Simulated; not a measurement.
# TiH (doublet): trial inputs and their diagnosis at distance Ti1–H2 = 1.612 Å

1 input is run for TiH (doublet) as typed; the log has to tell whether the result can be used and what must change.

Computed with an electronic-structure code, Gaussian basis. Level: the settings change from run to run.

52 further runs of the same task are left out: 33 for a known fault of the program, 12 that didn't finish, 7 set aside as unsound or not needed. Runs told in other sessions of the task aren't counted.

**1. The geometry**

The geometry derives from a PBE0/def2-TZVP stationary point (not a proven minimum). One bond is set to the value named and the two fragments are kept rigid.

2 atoms, charge 0, spin multiplicity 2.

Atoms are counted from 1 here; the program's logs count them from 0.

Bond lengths: Ti1–H2 1.612 Å.

**2. Attempt 1**

Contents of in.yaml:

```yaml
crystal:
  periodic: [false, false, false]
  atoms:
    - {symbol: Ti, position_ang: [0.000000, 0.000000, 0.000000]}
    - {symbol: H, position_ang: [0.000000, 0.000000, 1.612000]}
basis:
  gaussian: {orbitals: cc-pVDZ, fitting: {mean_field: def2-universal-jkfit}}
magnetization: {spin_polarized: false, initial_magnetization: 1}
correlation: {active_space: {window: {electrons: 3, orbitals: 3}, states: [{multiplicity: 2, weights: [1, 1]}], root: 5}}
scf: {lower_state_search: off}
```

On the command line:

```console
$ dft run in.yaml --threads 1 --pin off --events-out ev --progress --plain --max-ram 2393MiB
```

Output:

```text
Error: the active space averages no state 5, counted from zero
```

Wall time 0.03 s (1 thread of Arm Neoverse V1, shared host).

Diagnosis: The run was refused. The root asked for lies beyond the states averaged. Fix: average more states or name a lower root.

**3. Summary**

| attempt | level | ended | cause | time |
| --- | --- | --- | --- | --- |
| 1 | CASSCF(3,3)/cc-pVDZ | refused | the root asked for lies beyond the states averaged | 0.03 s |

1 refused.
